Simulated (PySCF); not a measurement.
# H8NOPSi2: a tour of settings, part 2 of 2

PySCF 2.14.0. Atoms count from 0. The steps go on from the part before.

### 6 Spin-spin couplings: HSE06/3-21G in benzene

Job settings and geometry (Å):

```
{"job": {"kind": "j", "xc": "HSE06", "basis": "3-21G", "solvent": "benzene", "grid": 4}, "charge": 0, "multiplicity": 1}
N      0.371798     1.572350    -1.092943
Si     0.290200     0.339431     0.126685
O      0.418860     1.087477     1.572821
Si    -1.701649    -0.821907     0.421166
P      2.188607    -0.810497    -0.309580
H     -0.319181     2.305907    -1.088108
H      0.581538     1.308205    -2.041653
H      1.156388     1.662248     1.767190
H     -2.860731     0.077739     0.444558
H     -1.741770    -1.614259     1.652872
H     -1.940163    -1.763519    -0.683573
H      1.903313    -1.827841     0.582360
H      1.648402    -1.514846    -1.369523
```

Method: HSE06/3-21G indirect spin-spin coupling, non-relativistic, IEF-PCM benzene.

Output:

```text
coarse grid: 11984 points
cycle   1  E = -1048.9849874201  dE = -2.178e-01  |g| = 7.523e-01  |ddm| = 3.285e+00
cycle   2  E = -1048.8206308872  dE =  1.644e-01  |g| = 1.173e+00  |ddm| = 3.002e+00
cycle   3  E = -1049.0913049770  dE = -2.707e-01  |g| = 9.668e-02  |ddm| = 2.160e+00
cycle   4  E = -1049.0929844954  dE = -1.680e-03  |g| = 5.401e-02  |ddm| = 2.058e-01
cycle   5  E = -1049.0936376267  dE = -6.531e-04  |g| = 1.068e-02  |ddm| = 8.693e-02
cycle   6  E = -1049.0936706858  dE = -3.306e-05  |g| = 2.011e-03  |ddm| = 1.941e-02
cycle   7  E = -1049.0936717944  dE = -1.109e-06  |g| = 4.819e-04  |ddm| = 3.889e-03
final grid: 268712 points
cycle   8  E = -1049.1514027187  dE = -1.437e-05  |g| = 4.574e-03  |ddm| = 1.425e-02
cycle   9  E = -1049.1513979011  dE =  4.818e-06  |g| = 6.718e-03  |ddm| = 1.527e-02
cycle  10  E = -1049.1514072783  dE = -9.377e-06  |g| = 2.456e-04  |ddm| = 9.746e-03
cycle  11  E = -1049.1514072837  dE = -5.417e-09  |g| = 1.823e-04  |ddm| = 5.773e-04
cycle  12  E = -1049.1514072953  dE = -1.156e-08  |g| = 1.919e-05  |ddm| = 2.453e-04
cycle  13  E = -1049.1514072954  dE = -9.936e-11  |g| = 3.262e-06  |ddm| = 4.465e-05
converged SCF energy = -1049.1514072954

Indirect spin-spin couplings (Hz)
  i      j    bonds     total        FC       PSO       DSO        SD
  0 N    1 Si   1      5.843     7.739    -2.058     0.052     0.109
  0 N    2 O    2      1.725     1.796    -0.122    -0.006     0.057
  0 N    3 Si   2      0.730     0.629    -0.108    -0.010     0.219
  0 N    4 P    2    -16.859   -17.154     0.295    -0.000     0.001
  0 N    5 H    1    -51.540   -48.837    -2.284    -0.423     0.003
  0 N    6 H    1    -52.149   -49.367    -2.338    -0.430    -0.014
  0 N    7 H    3      0.412     0.457    -0.047     0.030    -0.028
  0 N    8 H    3      0.133     0.106     0.013     0.014     0.001
  0 N    9 H    3     -0.509    -0.641    -0.001     0.147    -0.014
  0 N   10 H    3      0.132     0.086     0.010     0.043    -0.007
  0 N   11 H    3     -3.488    -3.669     0.013     0.169    -0.001
  0 N   12 H    3      0.695     0.695    -0.008    -0.006     0.015
  1 Si   2 O    1    -27.586   -22.411    -5.403     0.072     0.156
  1 Si   3 Si   1     57.938    56.996    -1.066     0.061     1.947
  1 Si   4 P    1     11.475    12.990     5.374    -0.124    -6.765
  1 Si   5 H    2      1.761     0.865     0.672     0.212     0.013
  1 Si   6 H    2     -2.511    -3.249     0.647     0.203    -0.112
  1 Si   7 H    2      2.876     1.776     0.733     0.435    -0.067
  1 Si   8 H    2      1.733     1.675     0.052     0.051    -0.045
  1 Si   9 H    2      0.177     0.103     0.068     0.065    -0.059
  1 Si  10 H    2     -4.819    -4.931     0.140     0.029    -0.058
  1 Si  11 H    2      5.316     5.124     0.312    -0.107    -0.013
  1 Si  12 H    2      4.464     4.376     0.227    -0.106    -0.033
  2 O    3 Si   2     14.847    14.824     0.005     0.001     0.017
  2 O    4 P    2     -0.565    -0.296     0.943     0.021    -1.234
  2 O    5 H    3      0.657     0.556     0.054     0.047         -
  2 O    6 H    3     -0.808    -1.212     0.082     0.322         -
  2 O    7 H    1    -55.644   -45.610    -9.284    -0.750         -
  2 O    8 H    3      1.197     1.199    -0.021     0.019         -
  2 O    9 H    3      1.411     1.444    -0.011    -0.022         -
  2 O   10 H    3     -7.869    -8.062    -0.015     0.208         -
  2 O   11 H    3      0.265     0.265    -0.006     0.006         -
  2 O   12 H    3     -1.366    -1.691     0.089     0.237         -
  3 Si   4 P    2      4.360     3.449     0.721     0.029     0.160
  3 Si   5 H    3      1.260     1.207    -0.047     0.054     0.045
  3 Si   6 H    3      1.354     1.189    -0.022     0.139     0.048
  3 Si   7 H    3     -6.428    -6.746    -0.122     0.409     0.032
  3 Si   8 H    1   -115.257  -114.915     0.104    -0.252    -0.193
  3 Si   9 H    1   -118.534  -118.195     0.116    -0.252    -0.204
  3 Si  10 H    1   -108.173  -107.772     0.027    -0.253    -0.175
  3 Si  11 H    3      0.001     0.062    -0.027    -0.073     0.039
  3 Si  12 H    3      0.478     0.504    -0.020    -0.043     0.038
  4 P    5 H    3      9.490    10.115     0.062    -0.694     0.007
  4 P    6 H    3     -1.068    -1.078     0.126     0.109    -0.225
  4 P    7 H    3     -0.559    -0.483     0.199    -0.073    -0.202
  4 P    8 H    3     -1.811    -1.265    -0.162    -0.457     0.074
  4 P    9 H    3     -0.496     0.068    -0.268    -0.139    -0.156
  4 P   10 H    3     -0.709    -0.115    -0.344    -0.053    -0.196
  4 P   11 H    1    111.338   104.994     5.653     0.678     0.013
  4 P   12 H    1    107.112   100.431     5.918     0.683     0.080
  5 H    6 H    2    -10.018    -8.445     2.475    -4.047         -
  5 H    7 H    4     -0.406     0.025     0.191    -0.622         -
  5 H    8 H    4      0.397    -0.024    -0.150     0.571         -
  5 H    9 H    4     -1.531    -0.503     0.183    -1.211         -
  5 H   10 H    4     -0.332     0.174     0.106    -0.611         -
  5 H   11 H    4      0.478     1.963     0.383    -1.869         -
  5 H   12 H    4     -1.576    -0.594     0.387    -1.369         -
  6 H    7 H    4     -1.676    -0.337     0.479    -1.818         -
  6 H    8 H    4     -0.432     0.081     0.165    -0.679         -
  6 H    9 H    4     -1.653    -0.495     0.235    -1.393         -
  6 H   10 H    4      0.229     0.284    -0.007    -0.048         -
  6 H   11 H    4     -1.275     0.017     0.206    -1.498         -
  6 H   12 H    4      1.068     0.198    -0.294     1.164         -
  7 H    8 H    4     -1.694    -0.533     0.363    -1.525         -
  7 H    9 H    4     -1.737    -0.624     0.367    -1.480         -
  7 H   10 H    4      1.205     2.763     0.365    -1.923         -
  7 H   11 H    4     -0.516    -0.008     0.132    -0.640         -
  7 H   12 H    4     -1.728    -0.222     0.265    -1.771         -
  8 H    9 H    2     -7.913    -6.446     0.212    -1.678         -
  8 H   10 H    2     -8.537    -7.168     0.200    -1.569         -
  8 H   11 H    4     -0.732     0.121     0.126    -0.979         -
  8 H   12 H    4     -0.699     0.014     0.107    -0.819         -
  9 H   10 H    2     -8.411    -7.027     0.208    -1.592         -
  9 H   11 H    4      0.666     0.033    -0.125     0.758         -
  9 H   12 H    4     -0.157     0.123     0.035    -0.315         -
 10 H   11 H    4      0.265     0.059    -0.055     0.261         -
 10 H   12 H    4      0.992     0.200    -0.163     0.954         -
 11 H   12 H    2    -13.334   -13.160     0.231    -0.405         -
```

It took 46 s on 1 thread, shared host.

This basis has no tight s functions, so the Fermi-contact terms are rough.

A choice of the couplings up to four bonds, sorted by the number of bonds, with means over like pairs; isotopes 1H, 15N, 17O, 31P, 29Si:

```tsv
pair	bonds	J (Hz)	Fermi contact (Hz)	dihedral (°)
Si3–H8	1	-114.0	-113.6	–
P4–H11	1	109.2	102.7	–
Si1–Si3	1	57.9	57.0	–
O2–H7	1	-55.6	-45.6	–
N0–H5	1	-51.8	-49.1	–
Si1–O2	1	-27.6	-22.4	–
Si1–P4	1	11.5	13.0	–
N0–Si1	1	5.8	7.7	–
N0–P4	2	-16.9	-17.2	–
O2–Si3	2	14.8	14.8	–
H11–H12	2	-13.3	-13.2	–
H5–H6	2	-10.0	-8.4	–
H8–H9	2	-8.3	-6.9	–
Si1–H11	2	4.9	4.8	–
Si3–P4	2	4.4	3.4	–
Si1–H7	2	2.9	1.8	–
N0–O2	2	1.7	1.8	–
Si3–H7	3	-6.4	-6.7	-180
P4–H5	3	4.2	4.5	–
O2–H8	3	-1.8	-1.8	–
N0–H11	3	-1.4	-1.5	–
Si3–H5	3	1.3	1.2	–
P4–H8	3	-1.0	-0.4	–
H7–H11	4	-1.1	-0.1	–
H5–H7	4	-1.0	-0.2	–
```

The spin-dipole term was solved for some atoms only; pairs without it lack that part.

The response was solved for the nuclei of H, N, P, Si alone, so couplings that need other nuclei can be missing.

Quadrupole couplings from the field gradients of the same density:

```tsv
atom	isotope	eQq/h (MHz)	η
O2	17O	-8.828	0.41
N0	14N	-4.092	0.20
```

Shifts (PBE0/pcSseg-1, unscaled) and these couplings together give the proton spectrum at 400 MHz below.

1H NMR δ 3.33 (d, J = 1.0 Hz, 3H), 1.84 (br s, 1H), 0.94 (d, J = 109.2 Hz, 2H), 0.76 (br s, 2H). The letters are first-order; like nuclei with unlike couplings give more lines.

### 7 Outcome

What follows sums up all 2 parts.

```
                                                              quantity                                            value
1H shifts against TMS (PBE0/pcSseg-1, means over atoms taken as alike)                       3.33, 1.84, 0.94, 0.76 ppm
                                15N shifts against NH3 (PBE0/pcSseg-1)                                         44.3 ppm
                               29Si shifts against TMS (PBE0/pcSseg-1)                                  8.9, -117.9 ppm
                                17O shifts against H2O (PBE0/pcSseg-1)                                         58.8 ppm
                              31P shifts against H3PO4 (PBE0/pcSseg-1)                                       -275.4 ppm
                                 surface potential, least and greatest                               -1.19 V and 2.08 V
                                       lowest singlet (PBE0/def2-SVPD)                      5.81 eV (213 nm), f = 0.061
                              brightest single state of those computed                      state 6, 6.64 eV, f = 0.196
                                                        lowest triplet                                          4.95 eV
                           largest coupling of the table (HSE06/3-21G)                       1J(Si,H) Si3–H8, -114.0 Hz
                                         property runs in this session  5, of which 1 failed and 1 gave unsound results
```

In words: Single values in the summary come from the first run of each kind that ended normally (PBE0/pcSseg-1; PBE0/def2-SVPD; HSE06/3-21G), which need not be the best level. At PBE0/pcSseg-1: Shielding is most anisotropic at P4 (span 88 ppm, paramagnetic term -375 ppm). The first singlet state (HOMO→LUMO 0.65, HOMO→LUMO+1 0.25) lies at 5.81 eV and is bright; of the 6 states computed, the strongest absorption comes from state 6 at 6.64 eV (the last computed, so partners may be missing). The lowest triplet lies 0.86 eV below the lowest singlet (triplets in Tamm-Dancoff, singlets in full TDDFT). Of the pairs tabulated at HSE06/3-21G, Si3–H8 (mean over like pairs) couples most strongly (-114.0 Hz; Fermi contact -113.6 Hz). Couplings from bases without tight functions are rough.
